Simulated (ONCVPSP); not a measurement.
# Pseudopotential generation for Fm: ONCV, PBE

Task: generate the file, and judge it by its errors in other configurations, its logarithmic derivatives, its ghosts and its cutoff.

The numbers are computed with ONCVPSP 4.0.1 (PBE, scalar-relativistic, spin-unpolarised reference atom).

## (1) Starting point

Typed settings, in words:

| Item | Value |
| --- | --- |
| element | fermium (Fm, Z = 100) |
| type | optimised norm-conserving Vanderbilt (ONCV) |
| frozen core | [Xe] 4f14 5d10 |
| valence charge | 22 |
| reference configuration | 5f12 6s2 6p6 6d1 7s1 |
| partial waves | 6s+7s: rc 1.95 bohr, ncon 3, nbas 6, qcut 4.9 1/bohr, 2 projectors; 6p: rc 2.55 bohr, ncon 4, nbas 8, qcut 6 1/bohr, 2 projectors, debl 2.1 Ha; 6d: rc 4.00 bohr, ncon 3, nbas 8, qcut 4.6 1/bohr, 2 projectors, debl 4 Ha; 5f: rc 1.20 bohr, ncon 4, nbas 8, qcut 14.8 1/bohr, local |
| local potential | the f channel |
| core correction | not asked for |

The nodes and maxima of the atom's own shells, from an earlier all-electron run, set the scale for the radii.

All-electron outer shells of the reference configuration (PBE, scalar-relativistic, ld1.x):

| shell | level (eV) | outermost node (bohr) | outermost maximum (bohr) |
| --- | --- | --- | --- |
| 5d | -136.65 | 0.37 | 0.68 |
| 6s | -60.18 | 0.66 | 1.14 |
| 6p | -25.05 | 0.76 | 1.39 |
| 5f | -5.11 | 0.37 | 0.82 |
| 7s | -4.26 | 1.50 | 3.18 |
| 7p | -1.08 | 2.00 | 5.18 |
| 6d | -0.72 | 0.91 | 2.45 |

## (2) Generating the potential

Fm.dat reads:

```
# ATOM AND REFERENCE CONFIGURATION
# atsym  z   nc   nv     iexc    psfile
  Fm 100.00   13    5        4      upf
#
#   n    l    f
    1    0    2.00
    2    0    2.00
    2    1    6.00
    3    0    2.00
    3    1    6.00
    3    2   10.00
    4    0    2.00
    4    1    6.00
    4    2   10.00
    4    3   14.00
    5    0    2.00
    5    1    6.00
    5    2   10.00
    5    3   12.00
    6    0    2.00
    6    1    6.00
    6    2    1.00
    7    0    1.00
#
# PSEUDOPOTENTIAL AND OPTIMIZATION
# lmax
    3
#
#   l,   rc,      ep,       ncon, nbas, qcut
    0    1.95    0.00    3    6    4.90
    1    2.55    0.00    4    8    6.00
    2    4.00    0.00    3    8    4.60
    3    1.20    0.00    4    8   14.80
#
# LOCAL POTENTIAL
# lloc, lpopt,  rc(5),   dvloc0
    3    5    1.20    0.00
#
# VANDERBILT-KLEINMAN-BYLANDER PROJECTORs
# l, nproj, debl
    0    2    3.20
    1    2    2.10
    2    2    4.00
    3    0    2.20
#
# MODEL CORE CHARGE
# icmod, fcfact, rcfact
    0    0.00    0.00
#
# LOG DERIVATIVE ANALYSIS
# epsh1, epsh2, depsh
   -4.00    5.00    0.02
#
# OUTPUT GRID
# rlmax, drl
    6.00    0.01
#
# TEST CONFIGURATIONS
# ncnf
    4
# nvcnf
#   n    l    f
    5
    5    3   12.00
    6    0    2.00
    6    1    6.00
    6    2    0.00
    7    0    2.00
#
    5
    5    3   12.00
    6    0    2.00
    6    1    6.00
    6    2    0.00
    7    0    1.00
#
    5
    5    3   12.00
    6    0    2.00
    6    1    6.00
    6    2    0.00
    7    0    0.00
#
    5
    5    3   11.00
    6    0    2.00
    6    1    6.00
    6    2    1.00
    7    0    1.00
#
```

Run with:

```
$ oncvpsp.x < Fm.dat > Fm.out
```

The output, Fm.out (without the consistency checks and plot data):

```text
ONCVPSP  (Optimized Norm-Conservinng Vanderbilt PSeudopotential)
scalar-relativistic version 4.0.1

#   n    l    f        energy (Ha)
    1    0    2.00    -5.2549375E+03
    2    0    2.00    -1.0153444E+03
    2    1    6.00    -8.1376993E+02
    3    0    2.00    -2.6293323E+02
    3    1    6.00    -2.0811313E+02
    3    2   10.00    -1.6706672E+02
    4    0    2.00    -7.0088981E+01
    4    1    6.00    -5.2275591E+01
    4    2   10.00    -3.6635995E+01
    4    3   14.00    -2.0819127E+01
    5    0    2.00    -1.6074883E+01
    5    1    6.00    -1.0373117E+01
    5    2   10.00    -5.0216831E+00
    5    3   12.00    -1.8778464E-01
    6    0    2.00    -2.2115594E+00
    6    1    6.00    -9.2048434E-01
    6    2    1.00    -2.6480601E-02
    7    0    1.00    -1.5649321E-01

Reference configufation results
  iterations    33
  all-electron total energy (Ha)   -3.47335185D+04

Begin loop to  construct optimized pseudo wave functions
and semi-local pseudopoentials for all angular momenta

Calculating optimized projector #   1

 for l=   0

    Fraction of norm inside rc  0.945618
    Optimizing pswf for qcut=   4.89 a_B^-1,  ecut=  11.97 Ha
    Residual kinetic energy error=  1.44D-04 Ha

    Energy error per electron        Cutoff
         Ha          eV             Ha
         0.01000     0.27211        6.32
         0.00100     0.02721        9.70
         0.00010     0.00272       15.59
         0.00001     0.00027       41.23

Calculating optimized projector #   2

 for l=   0

    Fraction of norm inside rc  0.048988
    Optimizing pswf for qcut=   4.89 a_B^-1,  ecut=  11.97 Ha
    Residual kinetic energy error=  1.16D-04 Ha

    Energy error per electron        Cutoff
         Ha          eV             Ha
         0.01000     0.27211        2.97
         0.00100     0.02721        9.13
         0.00010     0.00272       12.23
         0.00001     0.00027       30.10

   Wellstate for l =  1  n =  8
     eigenvalue =   1.1795
     asymptotic potential =   1.6795
     half-point radius =  4.6651

Calculating optimized projector #   1

 for l=   1

    Fraction of norm inside rc  0.936474
    Optimizing pswf for qcut=   5.99 a_B^-1,  ecut=  17.96 Ha
    Residual kinetic energy error=  2.02D-08 Ha

    Energy error per electron        Cutoff
         Ha          eV             Ha
         0.01000     0.27211        4.97
         0.00100     0.02721        6.54
         0.00010     0.00272        7.97
         0.00001     0.00027       12.98

Calculating optimized projector #   2

 for l=   1

    Fraction of norm inside rc  0.192940
    Optimizing pswf for qcut=   5.99 a_B^-1,  ecut=  17.96 Ha
    Residual kinetic energy error=  6.42D-07 Ha

    Energy error per electron        Cutoff
         Ha          eV             Ha
         0.01000     0.27211        4.77
         0.00100     0.02721        8.06
         0.00010     0.00272       13.25
         0.00001     0.00027       15.62

   Wellstate for l =  2  n = 11
     eigenvalue =   3.9735
     asymptotic potential =   4.4735
     half-point radius =  6.2353

Calculating optimized projector #   1

 for l=   2

    Fraction of norm inside rc  0.540758
    Optimizing pswf for qcut=   4.60 a_B^-1,  ecut=  10.56 Ha
    Residual kinetic energy error=  7.85D-09 Ha

    Energy error per electron        Cutoff
         Ha          eV             Ha
         0.01000     0.27211        3.43
         0.00100     0.02721        4.95
         0.00010     0.00272        6.27
         0.00001     0.00027        7.29

Calculating optimized projector #   2

 for l=   2

    Fraction of norm inside rc  0.205992
    Optimizing pswf for qcut=   4.60 a_B^-1,  ecut=  10.56 Ha
    Residual kinetic energy error=  8.49D-06 Ha

    Energy error per electron        Cutoff
         Ha          eV             Ha
         0.01000     0.27211        8.19
         0.00100     0.02721        8.87
         0.00010     0.00272        9.58
         0.00001     0.00027       11.75

Calculating optimized projector #   1

 for l=   3

    Fraction of norm inside rc  0.654244
    Optimizing pswf for qcut=  14.79 a_B^-1,  ecut= 109.42 Ha
    Residual kinetic energy error=  6.62D-07 Ha

    Energy error per electron        Cutoff
         Ha          eV             Ha
         0.01000     0.27211       66.64
         0.00100     0.02721       80.30
         0.00010     0.00272       90.93
         0.00001     0.00027       99.60

Construct Vanderbilt / Kleinmman-Bylander projectors

B matrix Hermiticity error, ll=   0
   1   2    2.3579E-04

  Orthonormal projector coefficients  2.1702E+01  1.7098E+00

B matrix Hermiticity error, ll=   1
   1   2   -2.4553E-04

  Orthonormal projector coefficients  1.4827E+01  8.3947E-01

B matrix Hermiticity error, ll=   2
   1   2    1.5696E-04

  Orthonormal projector coefficients  7.0949E+00  1.6742E+00

Pseudoatom total energy -163.116322

Diagnostic tests using Vanderbilt-Kleinman-Bylander pseudopotentials
  1 or more projectors used as specified by nproj input data

   l    rcore       rmatch      e in        delta e   norm test  slope test

   0   1.9607512   2.0202839  -2.2115594   0.0000329   1.0002472   1.0002503
   0   1.9607512   2.0202839  -0.1564932   0.0000031   1.0000429   1.0000265

   1   2.5511362   2.6285942  -0.9204843   0.0000005   1.0001275   1.0001276
   1   2.5511362   2.6285942   1.1795157   0.0000143   1.0001354   1.0001354

   2   4.0195754   4.1416184  -0.0264806  -0.0000001   0.9999621   0.9999572
run_diag: lschvkbbe ERROR   2   6   2  60  3.97351941E+00  4.01648561E+00
   2   4.0195754   4.1416184   3.9735194   0.0429662   1.5102500   1.7561219

   3   1.2005716   1.2370236  -0.1877846   0.0000187   1.0000078   0.9999806

 Testing for bound ghosts
   n   l    E NL Schr. Eq   E Basis Diag.   E Cutoff

       0                      -11.229927     33.51  WARNING - GHOST(-)
   1   0       -2.211527       -2.210770     33.51
   2   0       -0.156490       -0.110557     33.51

       1                       -4.454256     46.78  WARNING - GHOST(-)
   2   1       -0.920484       -0.920357     46.78

       2                       -2.124906     21.29  WARNING - GHOST(-)
   3   2       -0.026481       -0.024707     21.29

 Testing for highly-localized positive-energy ghosts
       l    <radius>/rc     E Basis Diag.   E Cutoff

       2        0.380193        4.055673     21.29  WARNING - GHOST(+)

Test configuration 0

   n   l     f        eae           eps        diff
   1   0  2.0000-5254.93753083
   2   0  2.0000-1015.34442677
   2   1  6.0000 -813.76992853
   3   0  2.0000 -262.93323448
   3   1  6.0000 -208.11313184
   3   2 10.0000 -167.06671857
   4   0  2.0000  -70.08898117
   4   1  6.0000  -52.27559060
   4   2 10.0000  -36.63599517
   4   3 14.0000  -20.81912671
   5   0  2.0000  -16.07488330
   5   1  6.0000  -10.37311740
   5   2 10.0000   -5.02168311
   5   3 12.0000   -0.18778464   -0.18776595    1.87D-05
   6   0  2.0000   -2.21155943   -2.21152655    3.29D-05
   6   1  6.0000   -0.92048434   -0.92048382    5.25D-07
   6   2  1.0000   -0.02648060   -0.02648068   -7.88D-08
   7   0  1.0000   -0.15649321   -0.15649007    3.14D-06

    Total energies and differences
      AE_ref= -3.47335185D+04  AE_tst= -3.47335185D+04  dif=  0.00D+00
      PS_ref= -1.63116322D+02  PS_tst= -1.63116322D+02  dif=  1.34D-12
      PSP excitation error= -1.34D-12

Test configuration 1

   n   l     f        eae           eps        diff
   1   0  2.0000-5254.92967512
   2   0  2.0000-1015.33784018
   2   1  6.0000 -813.76335592
   3   0  2.0000 -262.92652620
   3   1  6.0000 -208.10641914
   3   2 10.0000 -167.06009585
   4   0  2.0000  -70.08227655
   4   1  6.0000  -52.26891678
   4   2 10.0000  -36.62935792
   4   3 14.0000  -20.81245903
   5   0  2.0000  -16.06849230
   5   1  6.0000  -10.36689524
   5   2 10.0000   -5.01590398
   5   3 12.0000   -0.18262801   -0.18119424    1.43D-03
   6   0  2.0000   -2.20743700   -2.20582660    1.61D-03
   6   1  6.0000   -0.91502513   -0.91471382    3.11D-04
   7   0  2.0000   -0.14871187   -0.14866684    4.50D-05

    Total energies and differences
      AE_ref= -3.47335185D+04  AE_tst= -3.47336485D+04  dif= -1.30D-01
      PS_ref= -1.63116322D+02  PS_tst= -1.63246451D+02  dif= -1.30D-01
      PSP excitation error=  1.28D-04

Test configuration 2

   n   l     f        eae           eps        diff
   1   0  2.0000-5255.18094973
   2   0  2.0000-1015.58821418
   2   1  6.0000 -814.01373605
   3   0  2.0000 -263.17612330
   3   1  6.0000 -208.35600928
   3   2 10.0000 -167.30970415
   4   0  2.0000  -70.33198841
   4   1  6.0000  -52.51864681
   4   2 10.0000  -36.87907963
   4   3 14.0000  -21.06209887
   5   0  2.0000  -16.31831408
   5   1  6.0000  -10.61691768
   5   2 10.0000   -5.26627206
   5   3 12.0000   -0.43355068   -0.43211434    1.44D-03
   6   0  2.0000   -2.45999570   -2.45791273    2.08D-03
   6   1  6.0000   -1.16690517   -1.16615415    7.51D-04
   7   0  1.0000   -0.35165283   -0.35147330    1.80D-04

    Total energies and differences
      AE_ref= -3.47335185D+04  AE_tst= -3.47334009D+04  dif=  1.18D-01
      PS_ref= -1.63116322D+02  PS_tst= -1.62998835D+02  dif=  1.17D-01
      PSP excitation error=  4.32D-05

Test configuration 3

psatom: WARNING lschvkbb convergence error n,l,iter=   3   2   3
ea(ii),et,emin,emax -2.648068E-02 -2.912875E-02 -2.912875E-02 -2.912875E-02
run_config: WARNING for fully non-local PS atom, stg. 1
 WARNING no output for configuration 4

Test configuration 4

psatom: WARNING lschvkbb convergence error n,l,iter=   3   2   3
ea(ii),et,emin,emax -2.648068E-02 -2.912875E-02 -2.912875E-02 -2.912875E-02
run_config: WARNING for fully non-local PS atom, stg. 1
 WARNING no output for configuration 5
```

Wall time 7.3 s (1 thread, shared host).

Partial waves on a coarse radial grid (AE all-electron, PS pseudo):

| r (bohr) | 6d AE | 6d PS | 6p AE | 6p PS |
| --- | --- | --- | --- | --- |
| 0.200 | 0.0998 | 0.0018 | 0.2647 | 0.0457 |
| 0.400 | -0.0513 | 0.0137 | -0.2460 | 0.1732 |
| 0.600 | -0.1814 | 0.0429 | -0.4116 | 0.3544 |
| 0.800 | -0.0872 | 0.0917 | 0.1161 | 0.5491 |
| 1.000 | 0.0718 | 0.1568 | 0.6053 | 0.7167 |
| 1.200 | 0.2124 | 0.2312 | 0.8608 | 0.8270 |
| 1.400 | 0.3160 | 0.3055 | 0.9268 | 0.8666 |
| 1.600 | 0.3857 | 0.3713 | 0.8814 | 0.8397 |
| 1.800 | 0.4297 | 0.4229 | 0.7833 | 0.7640 |
| 2.000 | 0.4553 | 0.4577 | 0.6680 | 0.6619 |
| 2.200 | 0.4683 | 0.4767 | 0.5546 | 0.5535 |
| 2.400 | 0.4729 | 0.4831 | 0.4522 | 0.4521 |
| 2.600 | 0.4719 | 0.4808 | 0.3640 | 0.3640 |
| 2.800 | 0.4671 | 0.4734 | 0.2904 | 0.2904 |
| 3.000 | 0.4600 | 0.4636 | 0.2301 | 0.2301 |
| 3.200 | 0.4513 | 0.4530 | 0.1814 | 0.1814 |
| 3.400 | 0.4417 | 0.4423 | 0.1424 | 0.1424 |
| 3.600 | 0.4313 | 0.4315 | 0.1115 | 0.1115 |
| 3.800 | 0.4205 | 0.4205 | 0.0871 | 0.0871 |
| 4.000 | 0.4093 | 0.4093 | 0.0679 | 0.0678 |
| 4.200 | 0.3978 | 0.3979 | 0.0528 | 0.0528 |
| 4.400 | 0.3862 | 0.3862 | 0.0410 | 0.0410 |
| 4.600 | 0.3744 | 0.3744 | 0.0318 | 0.0318 |
| 4.800 | 0.3626 | 0.3626 | 0.0246 | 0.0246 |
| 5.000 | 0.3507 | 0.3507 | 0.0190 | 0.0190 |
| 5.200 | 0.3390 | 0.3390 | 0.0147 | 0.0147 |

## (3) Transferability, from the output's test configurations

2 tests gave no usable energy difference (5f12 6s2 6p6 6d0 7s0; 5f11 6s2 6p6 6d1 7s1).

Excitation and ionisation energies from 5f12 6s2 6p6 6d1 7s1, with the error of the potential.

```tsv
valence configuration	charge	ΔE all-electron (eV)	error AE − PS (meV)
5f12 6s2 6p6 6d0 7s2	0	-3.538	+3.5
5f12 6s2 6p6 6d0 7s1	+1	3.198	+1.2
```

## (4) Scattering by logarithmic derivatives

Taken from the files of the generation run. The phase is arctan(r·R′/R) of the radial function R, unwrapped, with energies in Ha. A pole is an energy at which the radial function vanishes at the test radius. The pseudo phase is shifted by a multiple of π to meet the all-electron one at the reference energy. Levels narrower than the energy grid can be missing from the poles. Where the grid stepped over a known ghost or core level, its pole and its step of π were put in at the level's energy. The last column is the largest difference on the grid between −0.5 and +0.5 Ha.

| channel | radius (bohr) | reference (Ha) | poles AE | poles PS | window around the reference with phases within 0.05 rad (Ha) | largest difference near zero (rad) |
| --- | --- | --- | --- | --- | --- | --- |
| s | 1.98 | -0.16 | -1.86 | -1.86, 4.44 | below 4.5 | 0.000 |
| p | 2.58 | -0.92 | -0.73, 3.15 | -0.73, 3.12 | below 4.7 | 0.000 |
| d | 4.07 | -0.03 | 0.13, 1.41, 3.56 | -2.12, 0.17, 3.28 | -0.1 to 0.1 | 0.194 |
| f | 1.22 | -0.19 | 1.93 | 1.97 | the whole range | 0.000 |

Phases (rad) along the scan:

| E (Ha) | d AE | d PS | s AE | s PS |
| --- | --- | --- | --- | --- |
| -3.98 | 1.475 | 4.617 | 1.256 | 1.256 |
| -3.50 | 1.468 | 4.610 | 1.173 | 1.173 |
| -3.02 | 1.459 | 4.601 | 0.948 | 0.947 |
| -2.54 | 1.448 | 4.590 | -0.481 | -0.481 |
| -2.06 | 1.432 | 1.436 | -1.470 | -1.470 |
| -1.58 | 1.409 | 1.412 | -1.659 | -1.659 |
| -1.10 | 1.370 | 1.376 | -1.761 | -1.762 |
| -0.62 | 1.279 | 1.295 | -1.857 | -1.857 |
| -0.14 | 0.375 | 0.449 | -1.984 | -1.984 |
| 0.34 | -1.907 | -1.713 | -2.213 | -2.214 |
| 0.82 | -4.415 | -2.175 | -2.742 | -2.747 |
| 1.30 | -4.684 | -4.126 | -3.639 | -3.654 |
| 1.78 | -4.819 | -4.521 | -4.161 | -4.175 |
| 2.26 | -5.773 | -4.623 | -4.382 | -4.396 |
| 2.74 | -7.697 | -4.674 | -4.495 | -4.511 |
| 3.22 | -7.812 | -4.708 | -4.565 | -4.583 |
| 3.70 | -7.870 | -4.739 | -4.613 | -4.638 |
| 4.18 | -7.937 | -4.770 | -4.649 | -4.686 |
| 4.66 | -8.195 | -4.830 | -4.679 | -4.738 |

## (5) Plane-wave cutoff and ghosts

From the same output: the cutoffs (Ha) at which the residual kinetic energy of the hardest occupied pseudo-wave falls to 1 and 0.1 mHa per electron are 80 Ha and 91 Ha.

The program's own ghost test: GHOST(-) flagged for s at -305.6 eV, p at -121.2 eV, d at -57.8 eV; GHOST(+) flagged for d at 110.4 eV.

Cutoff (Ha) at which the first wave of each channel reaches a given error (Ha per electron):

| error | s | p | d | f |
| --- | --- | --- | --- | --- |
| 1.0e-02 | 6.3 | 5.0 | 3.4 | 66.6 |
| 3.2e-03 | 8.4 | 5.8 | 4.2 | 73.7 |
| 1.0e-03 | 9.7 | 6.5 | 4.9 | 80.3 |
| 3.2e-04 | 11.1 | 7.2 | 5.6 | 85.7 |
| 1.0e-04 | 15.6 | 8.0 | 6.3 | 90.9 |
| 3.2e-05 | 27.1 | 11.4 | 6.8 | 95.2 |
| 1.0e-05 | 41.2 | 13.0 | 7.3 | 99.6 |

## (6) Outcome

| quantity | value |
| --- | --- |
| cutoffs for 1 and 0.1 mHa per electron, occupied waves | 80 Ha and 91 Ha |
| bound ghosts | s at -305.58 eV, p at -121.21 eV, d at -57.82 eV |
| GHOST(+) flags | d at 110 eV |
| largest test error (AE − PS) | +3.5 meV, for 5f12 6s2 6p6 6d0 7s2 (2 tests unsolved) |
| largest phase difference near zero energy, channels read | 0.194 rad |

In words: A bound ghost (s, p, d) makes it unfit for use: electrons can fall into a state that the atom doesn't have. The worst unpolarised test, 5f12 6s2 6p6 6d0 7s2, is off by 3.5 meV on 3.5 eV; by total energies transferability rates as very good where solved. Atomic tests can pass in spite of a ghost, since they solve only for the levels asked. Of the tests 2 gave no usable energy difference, which is a warning in itself. It counts as very hard, with 80 Ha needed at the looser tolerance. At the looser tolerance the 5f wave is the slowest; 6s needs 10 Ha. Near zero energy the largest phase difference among the channels read is 0.19 rad, in the d channel. The program also flags highly localised states, GHOST(+) (d). All of this concerns the isolated atom, not yet a solid.
